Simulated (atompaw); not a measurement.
# A PAW (atompaw) potential for Pa, from input to tests

Aim: build the potential from the settings below, then test how well it stands in for the atom: scattering, ghost states and the plane-wave cutoff that it needs.

The numbers are computed with atompaw 4.2.0.5 (PBEsol, scalar-relativistic, spin-unpolarised reference atom).

## 1. The atom and the settings

Typed settings, in words:

```
element                 : protactinium (Pa, Z = 91)
type                    : PAW
frozen core             : [Xe] 4f14 5d10 6s2
valence charge          : 11
reference configuration : 5f2 6p6 6d1 7s0 7p0 (charge +2)
partial waves           : 7s (bound, empty): rc 3.00 bohr; 7s channel at 0.3 Ry: rc 3.00 bohr; 6p (bound): rc 3.00 bohr; 7p (bound, empty): rc 3.00 bohr; 6d (bound): rc 3.00 bohr; 6d channel at -0.35 Ry: rc 3.00 bohr; 5f (bound): rc 1.55 bohr; 5f channel at 0.05 Ry: rc 1.55 bohr
local potential         : troulliermartins scheme with l = 4 at 0 Ry, radius 2.75 bohr
core correction         : smooth core density matched at 2.70 bohr
augmentation charge     : sinc compensation charge, radius 2.55 bohr; PAW radius 3.00 bohr; waves and projectors: custom rrkj vanderbiltortho
```

The outer shells as boxes (Hund's rule for the drawing; the calculation is spin-unpolarised):

```
[Xe] core
4f [↑↓][↑↓][↑↓][↑↓][↑↓][↑↓][↑↓]
5d [↑↓][↑↓][↑↓][↑↓][↑↓]
6s [↑↓]
5f [↑ ][↑ ][  ][  ][  ][  ][  ]
6p [↑↓][↑↓][↑↓]
6d [↑ ][  ][  ][  ][  ]
7s [  ]
7p [  ][  ][  ]
```

An earlier all-electron run gives the scale for the radii.

All-electron outer shells of the reference configuration (PBEsol, scalar-relativistic, ld1.x):

| shell | level (eV) | outermost node (bohr) | outermost maximum (bohr) |
| --- | --- | --- | --- |
| 5d | -105.91 | 0.43 | 0.82 |
| 6s | -58.60 | 0.80 | 1.39 |
| 6p | -35.22 | 0.91 | 1.65 |
| 5f | -15.10 | 0.45 | 1.11 |
| 7s | -14.54 | 1.78 | 3.24 |
| 6d | -13.98 | 1.10 | 2.34 |
| 7p | -9.84 | 2.19 | 4.16 |

## 2. Generation

Pa.input reads:

```
Pa 91
GGA-PBESOL scalarrelativistic loggrid 2001 logderivrange -5 5 251
7 7 6 5 0 0
7 0 0
7 1 0
6 2 1
5 3 2
0 0 0
c
c
c
c
c
c
v
c
c
c
c
v
v
c
c
c
v
c
v
3
3.00 2.55 2.75 2.70
y
0.3
n
n
y
-0.35
n
y
0.05
n
custom rrkj vanderbiltortho sinc
4 0 troulliermartins
3.00
3.00
3.00
3.00
3.00
3.00
1.55
1.55
PWSCFOUT
UPFDX 0.0125d0 UPFXMIN -7.d0 UPFZMESH 91.d0
END
```

On the command line:

```sh
$ atompaw < Pa.input > Pa.log
```

What the program wrote to the file Pa (summary file):

```text
 Completed calculations for Pa (AE)

 Exchange-correlation type: GGA, Perdew-Burke-Ernzerhof modified (PBEsol)

 Radial integration grid is logarithmic 
 r0 =   7.6178356E-05 h =   6.9322304E-03   n =      2001 rmax =   8.0000000E+01

 Scalar relativistic calculation

 AEatom converged in  32 iterations
   nz     =  91.00
   delta  =       4.741695247886E-15

 All Electron Orbital energies:         
  n  l      occupancy      energy
  1  0      2.0000000E+00 -8.3076278E+03
  2  0      2.0000000E+00 -1.5475854E+03
  3  0      2.0000000E+00 -3.8990641E+02
  4  0      2.0000000E+00 -9.9278768E+01
  5  0      2.0000000E+00 -2.2597664E+01
  6  0      2.0000000E+00 -4.3071231E+00
  7  0      0.0000000E+00 -1.0686109E+00
  2  1      6.0000000E+00 -1.2899689E+03
  3  1      6.0000000E+00 -3.1823254E+02
  4  1      6.0000000E+00 -7.5867291E+01
  5  1      6.0000000E+00 -1.5410797E+01
  6  1      6.0000000E+00 -2.5888789E+00
  7  1      0.0000000E+00 -7.2286733E-01
  3  2      1.0000000E+01 -2.5518317E+02
  4  2      1.0000000E+01 -5.2011623E+01
  5  2      1.0000000E+01 -7.7839791E+00
  6  2      1.0000000E+00 -1.0272151E+00
  4  3      1.4000000E+01 -2.6588052E+01
  5  3      2.0000000E+00 -1.1099406E+00

 Total energy
   Total                    :   -54397.07767117003823

 ---
 Completed calculations for Pa (SC)

 Exchange-correlation type: GGA, Perdew-Burke-Ernzerhof modified (PBEsol)

 Radial integration grid is logarithmic 
 r0 =   7.6178356E-05 h =   6.9322304E-03   n =      2001 rmax =   8.0000000E+01

 Scalar relativistic calculation

 SCatom converged in   4 iterations
   nz     =  91.00
   delta  =       3.369782876724E-15

 Valence Electron Orbital energies:         
  n  l      occupancy      energy
   7  0      0.0000000E+00 -1.0686109E+00
   6  1      6.0000000E+00 -2.5888789E+00
   7  1      0.0000000E+00 -7.2286733E-01
   6  2      1.0000000E+00 -1.0272151E+00
   5  3      2.0000000E+00 -1.1099406E+00

 Total energy
   Total                    :   -54397.07767117521144
   Valence                  :     -954.84104622174993

 PAW parameters: 
       lmax =            3
         rc =    3.0133648230640806     
        irc =         1528
   rc_shape =    2.5514944097126309     
    rc_vloc =    2.7536738258892535     
    rc_core =    2.7157580154843934     
   Vloc: Norm-conserving Troullier-Martins with l= 4;e=   0.0000E+00
   Projector type: RRKJ pseudization + Vanderbilt ortho.
   Sinc^2 compensation charge shape zeroed at   2.5515E+00

 Number of basis functions     8
 No.   n  nodes  l      Energy         Cp coeff         Occ
  1    7    6    0   -0.1068611E+01  0.7708538E+02  0.0000000E+00
  2  999    7    0    0.3000000E+00  0.5327729E+01  0.0000000E+00
  3    6    4    1   -0.2588879E+01 -0.2609691E+01  0.6000000E+01
  4    7    5    1   -0.7228673E+00 -0.1794960E+01  0.0000000E+00
  5    6    3    2   -0.1027215E+01  0.2013018E+03  0.1000000E+01
  6  999    4    2   -0.3500000E+00  0.5506553E+01  0.0000000E+00
  7    5    1    3   -0.1109941E+01  0.3244225E+02  0.2000000E+01
  8  999    2    3    0.5000000E-01  0.3921973E+02  0.0000000E+00

 Eigenvalues of overlap operator (in the basis of projectors):
    1        4.82685212E-02
    2        1.17449026E-01
    3        3.70551821E-01
    4        2.08979036E+00
    5        1.33300606E+01
    6        8.94222717E+01
    7        1.65361668E+02
    8        3.52133906E+02

 Orbital leakage outside PAW augmentation regions
   orb  is_core?  %out_of_sphere
   1 0    T           0.00
   2 0    T           0.00
   3 0    T           0.00
   4 0    T          -0.00
   5 0    T           0.00
   6 0    T           0.64
   7 0    F          69.40
   2 1    T           0.00
   3 1    T           0.00
   4 1    T           0.00
   5 1    T           0.00
   6 1    F           4.47
   7 1    F          89.01
   3 2    T           0.00
   4 2    T           0.00
   5 2    T           0.00
   6 2    F          35.88
   4 3    T           0.00
   5 3    F           4.57

 Summary of PAW energies
   Total valence energy     :   -954.84105115963791
   Smooth energy            :     23.10539637358701
   One center               :   -977.94644753322495
   Smooth kinetic           :     24.90805626228835
   Vloc energy              :     -8.67059641596686
   Smooth exch-corr         :     -7.26378316550286
   One-center xc            :   -904.16884782628063
```

Wall time 22 s (1 thread of Intel Xeon Platinum 8259CL at 2.50GHz, shared host).

Partial waves on a coarse radial grid (AE all-electron, PS pseudo):

```
r (bohr)    6d AE   6d PS
   0.115  -0.1100  0.0004
   0.231   0.1699  0.0035
   0.346   0.1370  0.0115
   0.462  -0.0757  0.0265
   0.577  -0.2468  0.0497
   0.692  -0.3118  0.0819
   0.808  -0.2818  0.1234
   0.923  -0.1909  0.1728
   1.038  -0.0697  0.2289
   1.154   0.0614  0.2904
   1.269   0.1865  0.3537
   1.385   0.3004  0.4173
   1.500   0.3978  0.4777
   1.615   0.4787  0.5330
   1.731   0.5439  0.5816
   1.846   0.5935  0.6211
   1.962   0.6300  0.6515
   2.077   0.6544  0.6719
   2.192   0.6686  0.6830
   2.308   0.6742  0.6856
   2.423   0.6725  0.6808
   2.538   0.6649  0.6702
   2.654   0.6523  0.6551
   2.769   0.6360  0.6371
   2.885   0.6165  0.6167
   3.000   0.5949  0.5949
```

## 3. Does it scatter like the atom?

Taken from the files of the generation run. The phase is arctan(r·u′/u) with u = r·R, unwrapped, with energies in Ry. A pole is an energy at which the radial function vanishes at the test radius. The pseudo phase is shifted by a multiple of π to meet the all-electron one at the reference energy. Levels narrower than the energy grid can be missing from the poles. The last column is the largest difference on the grid between −1 and +1 Ry.

| channel | radius (bohr) | reference (Ry) | poles AE | poles PS | window around the reference with phases within 0.05 rad (Ry) | largest difference near zero (rad) |
| --- | --- | --- | --- | --- | --- | --- |
| s | 3.01 | -1.07 | -4.24, 1.69 | 0.18, 1.81 | -3.8 to 0.2 | 3.142 |
| p | 3.01 | -0.72 | -2.32, 3.48 | -2.32, 3.74 | below 4.8 | 0.048 |
| d | 3.01 | -1.03 | -0.01 | -0.01, 4.45 | below 1.9 | 0.003 |
| f | 3.01 | -1.11 | -0.97, 3.08 | -0.97, 3.13 | the whole range | 0.004 |

Phases (rad) along the scan:

```
E (Ry)    s AE    s PS    f AE    f PS
 -5.00   1.351  -1.746   1.414   1.414
 -4.52   1.198  -1.759   1.404   1.404
 -4.04  -1.697  -1.776   1.393   1.393
 -3.56  -1.768  -1.799   1.379   1.379
 -3.08  -1.812  -1.829   1.361   1.361
 -2.60  -1.864  -1.875   1.335   1.335
 -2.12  -1.945  -1.952   1.294   1.294
 -1.64  -2.101  -2.104   1.197   1.197
 -1.16  -2.520  -2.521  -0.687  -0.687
 -0.68  -3.624  -3.629  -1.770  -1.770
 -0.20  -4.287  -4.291  -1.929  -1.929
  0.28  -4.506  -7.648  -2.180  -2.180
  0.76  -4.609  -7.748  -2.978  -2.976
  1.24  -4.670  -7.807  -4.102  -4.098
  1.72  -4.715  -7.847  -4.454  -4.451
  2.20  -4.752  -7.879  -4.591  -4.588
  2.68  -4.787  -7.907  -4.667  -4.663
  3.16  -4.825  -7.934  -4.720  -4.716
  3.64  -4.872  -7.962  -4.766  -4.760
  4.12  -4.942  -7.995  -4.813  -4.803
  4.60  -5.069  -8.039  -4.872  -4.854
```

## 4. Plane-wave convergence, by spherical Bessel functions

A separate test, outside the generator: the pseudo-atom's Hamiltonian at the reference potential is diagonalised in spherical Bessel functions j_l(qr) that vanish at 20 bohr, with q² up to the cutoff.

All-electron valence levels (Ry): 7s -1.0686, 6p -2.5889, 7p -0.7229, 6d -1.0272, 5f -1.1099. The lowest levels of each channel (Ry) by cutoff; the last column sums, over occupied levels, occupation times the distance from the level at 400 Ry. A positive value at high cutoff is not a bound level.

```
cutoff (Ry)     s #1     s #2     p #1     p #2     d #1     f #1  Σ f·Δε (mRy)
          8  -7.5833  -1.0684  -2.5871  -0.6881  -1.0216  -0.3772        1482.0
         15  -8.0559  -1.0686  -2.5888  -0.7224  -1.0271  -0.4341        1352.2
         30  -8.0763  -1.0686  -2.5889  -0.7228  -1.0272  -0.8892         441.7
         45  -8.0769  -1.0686  -2.5889  -0.7229  -1.0272  -1.0962          27.7
         50  -8.0769  -1.0686  -2.5889  -0.7229  -1.0272  -1.1052           9.7
         70  -8.0769  -1.0686  -2.5889  -0.7229  -1.0272  -1.1090           2.0
         80  -8.0769  -1.0686  -2.5889  -0.7229  -1.0272  -1.1095           0.9
        100  -8.0769  -1.0686  -2.5889  -0.7229  -1.0272  -1.1099           0.3
        400  -8.0769  -1.0686  -2.5889  -0.7229  -1.0272  -1.1100           0.0
```

The sum stays within 10 mRy from 50 Ry and within 1 mRy from 80 Ry. The sum leaves out empty levels, which can need more. Ghost test: ghost state, bound below the all-electron valence or empty levels of the same l: s at -109.9 eV.

## 5. Summary of results

```
                                                quantity                                      value
               cutoffs for 10 and 1 mRy, occupied levels                            50 Ry and 80 Ry
                                            bound ghosts                            s at -109.89 eV
largest phase difference near zero energy, channels read                                  3.142 rad
         lowest eigenvalue of the overlap (Bessel basis)                                  0.037 (p)
        share of valence orbitals outside the PAW sphere  7s 69 %, 6p 4 %, 7p 89 %, 6d 36 %, 5f 5 %
                                                UPF file                                    written
```

A bound ghost (s) makes it unfit for use: electrons can fall into a state that the atom doesn't have. The potential is of middling hardness: the looser tolerance needs 50 Ry. The slowest occupied level is 5f: taken alone it needs 70 Ry to come within 1 mRy, against 10 Ry for 6p. Of the channels read, s scatters worst near zero energy, by up to 3.14 rad. A step near π is an extra or missing state, not a misfit of shape. The pseudo curves have a pole with no partner nearby in the atom's: s at 0.18 Ry. At positive energy that is a spurious or a displaced resonance.
